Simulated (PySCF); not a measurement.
# C₆H₆O: runs on many settings, part 2 of 2

PySCF 2.14.0. Atoms count from 0. Earlier steps stand in the parts before.

### Step 6. NMR shieldings: revPBE/pcSseg-0

Job settings and geometry (Å):

```
{"job": {"kind": "nmr", "xc": "revPBE", "basis": "pcSseg-0", "pop": true, "scf": {"conv": 1e-15, "max_cycle": 79}}, "charge": 0, "multiplicity": 1}
C      2.144611    -0.574880     0.700586
C      1.373040     0.038740    -0.163994
C      1.162698     0.817472    -1.358471
C      0.073772     0.470371    -0.666133
C     -1.371358     0.497427    -0.520350
C     -1.877710    -0.351000     0.615890
O     -2.080919     1.151744    -1.252463
H      1.737119    -1.088652     1.554235
H      3.215275    -0.581325     0.589837
H      1.581786     1.302098    -2.208228
H     -1.550637    -1.379890     0.474968
H     -2.962225    -0.309241     0.665681
H     -1.449841     0.007624     1.550714
```

With the program's defaults for keys left out, this is: GIAO revPBE/pcSseg-0 NMR shielding, non-relativistic, gas phase.

Output:

```text
final grid: 110688 points
cycle   1  E = -306.4019682851  dE =  1.079e+00  |g| = 8.631e-01  |ddm| = 4.179e+00
cycle   2  E = -303.4952264351  dE =  2.907e+00  |g| = 2.980e+00  |ddm| = 3.868e+00
cycle   3  E = -306.1612468165  dE = -2.666e+00  |g| = 1.077e+00  |ddm| = 3.790e+00
cycle   4  E = -306.5455917408  dE = -3.843e-01  |g| = 2.659e-01  |ddm| = 1.570e+00
cycle   5  E = -306.5313553936  dE =  1.424e-02  |g| = 3.396e-01  |ddm| = 8.568e-01
cycle   6  E = -306.5647532212  dE = -3.340e-02  |g| = 9.686e-02  |ddm| = 5.194e-01
cycle   7  E = -306.5670236668  dE = -2.270e-03  |g| = 2.610e-02  |ddm| = 1.280e-01
cycle   8  E = -306.5671379851  dE = -1.143e-04  |g| = 1.355e-02  |ddm| = 4.136e-02
cycle   9  E = -306.5671897527  dE = -5.177e-05  |g| = 3.775e-03  |ddm| = 1.986e-02
cycle  10  E = -306.5671929593  dE = -3.207e-06  |g| = 1.362e-03  |ddm| = 5.719e-03
cycle  11  E = -306.5671935210  dE = -5.617e-07  |g| = 3.512e-04  |ddm| = 2.518e-03
cycle  12  E = -306.5671935374  dE = -1.634e-08  |g| = 2.314e-04  |ddm| = 5.953e-04
cycle  13  E = -306.5671935517  dE = -1.432e-08  |g| = 2.699e-05  |ddm| = 2.795e-04
cycle  14  E = -306.5671935520  dE = -2.739e-10  |g| = 3.434e-06  |ddm| = 5.098e-05
cycle  15  E = -306.5671935520  dE = -1.023e-12  |g| = 1.918e-06  |ddm| = 9.004e-06
cycle  16  E = -306.5671935520  dE =  1.137e-13  |g| = 2.464e-07  |ddm| = 2.755e-06
cycle  17  E = -306.5671935520  dE = -1.023e-12  |g| = 6.415e-08  |ddm| = 5.939e-07
cycle  18  E = -306.5671935520  dE =  1.819e-12  |g| = 1.020e-08  |ddm| = 1.147e-07
cycle  19  E = -306.5671935520  dE = -2.046e-12  |g| = 7.832e-09  |ddm| = 1.499e-08
cycle  20  E = -306.5671935520  dE =  1.933e-12  |g| = 4.314e-09  |ddm| = 5.701e-09
cycle  21  E = -306.5671935520  dE = -2.274e-13  |g| = 7.910e-09  |ddm| = 8.243e-09
cycle  22  E = -306.5671935520  dE = -3.411e-13  |g| = 1.763e-08  |ddm| = 2.502e-08
cycle  23  E = -306.5671935520  dE =  1.137e-13  |g| = 1.654e-08  |ddm| = 2.132e-08
cycle  24  E = -306.5671935520  dE =  4.547e-13  |g| = 1.396e-08  |ddm| = 7.627e-09
cycle  25  E = -306.5671935520  dE = -1.251e-12  |g| = 1.078e-08  |ddm| = 2.552e-08
cycle  26  E = -306.5671935520  dE =  2.160e-12  |g| = 9.064e-09  |ddm| = 2.270e-08
cycle  27  E = -306.5671935520  dE =  4.547e-13  |g| = 7.784e-09  |ddm| = 5.870e-09
cycle  28  E = -306.5671935520  dE = -3.183e-12  |g| = 6.992e-09  |ddm| = 1.951e-09
cycle  29  E = -306.5671935520  dE =  9.095e-13  |g| = 5.895e-09  |ddm| = 1.794e-09
cycle  30  E = -306.5671935520  dE = -4.547e-13  |g| = 5.538e-09  |ddm| = 2.751e-09
cycle  31  E = -306.5671935520  dE =  2.501e-12  |g| = 4.978e-09  |ddm| = 9.716e-09
cycle  32  E = -306.5671935520  dE =  5.684e-13  |g| = 5.623e-09  |ddm| = 6.760e-09
cycle  33  E = -306.5671935520  dE = -1.592e-12  |g| = 8.472e-09  |ddm| = 4.307e-09
cycle  34  E = -306.5671935520  dE = -3.411e-13  |g| = 6.443e-09  |ddm| = 8.031e-09
cycle  35  E = -306.5671935520  dE =  3.411e-13  |g| = 2.341e-09  |ddm| = 5.534e-09
cycle  36  E = -306.5671935520  dE = -1.023e-12  |g| = 2.042e-09  |ddm| = 4.124e-09
cycle  37  E = -306.5671935520  dE = -4.547e-13  |g| = 3.465e-09  |ddm| = 2.393e-09
cycle  38  E = -306.5671935520  dE =  9.095e-13  |g| = 4.170e-09  |ddm| = 1.183e-09
cycle  39  E = -306.5671935520  dE =  4.547e-13  |g| = 4.480e-09  |ddm| = 1.054e-09
cycle  40  E = -306.5671935520  dE = -3.070e-12  |g| = 3.111e-09  |ddm| = 3.945e-09
cycle  41  E = -306.5671935520  dE =  2.274e-13  |g| = 2.141e-09  |ddm| = 3.520e-09
cycle  42  E = -306.5671935520  dE =  4.547e-12  |g| = 3.833e-09  |ddm| = 3.756e-09
cycle  43  E = -306.5671935520  dE = -1.364e-12  |g| = 3.680e-09  |ddm| = 2.756e-09
cycle  44  E = -306.5671935520  dE = -1.478e-12  |g| = 2.985e-09  |ddm| = 1.297e-09
cycle  45  E = -306.5671935520  dE = -9.095e-13  |g| = 1.710e-09  |ddm| = 2.140e-09
cycle  46  E = -306.5671935520  dE =  2.160e-12  |g| = 1.357e-09  |ddm| = 2.125e-09
cycle  47  E = -306.5671935520  dE =  5.684e-13  |g| = 2.110e-09  |ddm| = 1.698e-09
cycle  48  E = -306.5671935520  dE = -2.274e-13  |g| = 2.826e-09  |ddm| = 1.284e-09
cycle  49  E = -306.5671935520  dE = -2.501e-12  |g| = 2.457e-09  |ddm| = 1.488e-09
cycle  50  E = -306.5671935520  dE =  1.592e-12  |g| = 1.690e-09  |ddm| = 1.808e-09
cycle  51  E = -306.5671935520  dE =  2.728e-12  |g| = 1.663e-09  |ddm| = 2.363e-09
cycle  52  E = -306.5671935520  dE = -4.547e-12  |g| = 1.911e-09  |ddm| = 1.519e-09
cycle  53  E = -306.5671935520  dE =  4.547e-13  |g| = 2.044e-09  |ddm| = 9.368e-10
cycle  54  E = -306.5671935520  dE =  1.819e-12  |g| = 1.662e-09  |ddm| = 9.175e-10
cycle  55  E = -306.5671935520  dE =  1.819e-12  |g| = 1.082e-09  |ddm| = 1.214e-09
cycle  56  E = -306.5671935520  dE = -3.752e-12  |g| = 1.007e-09  |ddm| = 1.293e-09
cycle  57  E = -306.5671935520  dE =  2.842e-12  |g| = 1.526e-09  |ddm| = 1.184e-09
cycle  58  E = -306.5671935520  dE = -1.364e-12  |g| = 1.677e-09  |ddm| = 7.756e-10
cycle  59  E = -306.5671935520  dE = -1.251e-12  |g| = 1.401e-09  |ddm| = 8.696e-10
cycle  60  E = -306.5671935520  dE = -5.684e-13  |g| = 9.383e-10  |ddm| = 1.321e-09
cycle  61  E = -306.5671935520  dE =  3.070e-12  |g| = 9.530e-10  |ddm| = 1.096e-09
cycle  62  E = -306.5671935520  dE =  1.023e-12  |g| = 1.197e-09  |ddm| = 7.975e-10
cycle  63  E = -306.5671935520  dE =  0.000e+00  |g| = 1.224e-09  |ddm| = 5.317e-10
converged SCF energy = -306.5671935520

GIAO shielding tensors (ppm)
atom      isotropic    diamagn.    paramagn.     s11        s22        s33       span
  0 C      113.165     253.239    -140.074     43.903    113.576    182.017    138.114
  1 C       68.445     272.646    -204.201    -41.787     41.245    205.876    247.663
  2 C       36.828     268.541    -231.713    -54.006    -23.705    188.196    242.202
  3 C       48.730     265.880    -217.150    -40.035     13.289    172.935    212.970
  4 C       -5.937     245.502    -251.439   -102.003    -14.842     99.033    201.036
  5 C      149.537     248.733     -99.197    122.936    135.767    189.907     66.971
  6 O     -472.733     388.135    -860.868  -1347.285   -444.500    373.586   1720.871
  7 H       28.785      31.454      -2.669     26.408     28.312     31.636      5.227
  8 H       28.769      28.005       0.764     26.510     27.872     31.925      5.415
  9 H       25.069      32.581      -7.512     23.350     24.860     26.997      3.646
 10 H       30.003      29.502       0.501     27.734     29.566     32.710      4.976
 11 H       30.859      29.847       1.013     28.524     28.722     35.332      6.807
 12 H       29.918      29.531       0.387     27.517     29.477     32.761      5.244
```

Run time: 37 s. Hardware: 1 thread, shared host.

Despite a needlessly tight threshold, the SCF converged in 63 cycles.

Key values: δ C4 196.9, C2 154.2, C3 142.3, C1 122.5, H9 8.20, H8 4.50 ppm.

### Step 7. Side by side: NMR shifts

Shifts (ppm) of some atoms, chosen among heavy atoms and hydrogens apart, means over like atoms, with basis size and wall time:

```
            run     C4     C1    C0    C5    H9   H10     O6  functions  time
  PBE0/pcSseg-1  190.9  125.0  70.3  37.8  8.70  2.64  729.0        149  34 s
revPBE/pcSseg-0  196.9  122.5  77.8  41.5  8.20  3.01  806.2         75  37 s
```

### Step 8. What came out

What follows sums up all 2 parts.

```
                                                              quantity                                            value
                                ¹³C shifts against TMS (PBE0/pcSseg-1)       190.9, 154.1, 143.3, 125.0, 70.3, 37.8 ppm
¹H shifts against TMS (PBE0/pcSseg-1, means over atoms taken as alike)                       8.70, 4.40, 4.29, 2.64 ppm
                                ¹⁷O shifts against H2O (PBE0/pcSseg-1)                                        729.0 ppm
                                 surface potential, least and greatest                               -1.53 V and 1.50 V
                                       lowest singlet (PBE0/def2-SVPD)                      3.23 eV (384 nm), f = 0.078
                              brightest single state of those computed                      state 6, 6.35 eV, f = 0.182
                                                        lowest triplet                                          2.18 eV
                                              range of the shift of O6                               729.0 to 806.2 ppm
                                         property runs in this session  5, of which 0 failed and 2 gave unsound results
```

**Reading.** Single values in the summary come from the first run of each kind that ended normally (PBE0/pcSseg-1; PBE0/def2-SVPD), which need not be the best level. The most deshielded carbon is C4 (ketone carbonyl carbon), at 190.9 ppm: the double bond to the heteroatom, with no lone-pair donor beside it, deshields it most. At PBE0/pcSseg-1: Shielding is most anisotropic at O6 (span 1466 ppm, paramagnetic term -791 ppm). By nearest atom (PBE0/pcSseg-1), the HOMO sits on C0 40 %; C1 19 % and the LUMO on C2, C4 about 23 % each; O6 20 %. The lowest singlet, at 3.23 eV, is HOMO→LUMO 0.98 and is bright; of the 6 states computed, the strongest absorption comes from state 6 at 6.35 eV (the last computed, so partners may be missing). The lowest triplet lies 1.05 eV below the lowest singlet (triplets in Tamm-Dancoff, singlets in full TDDFT). Across the 2 runs the shift of O6 moves most, between 729.0 (PBE0/pcSseg-1) and 806.2 ppm (revPBE/pcSseg-0).
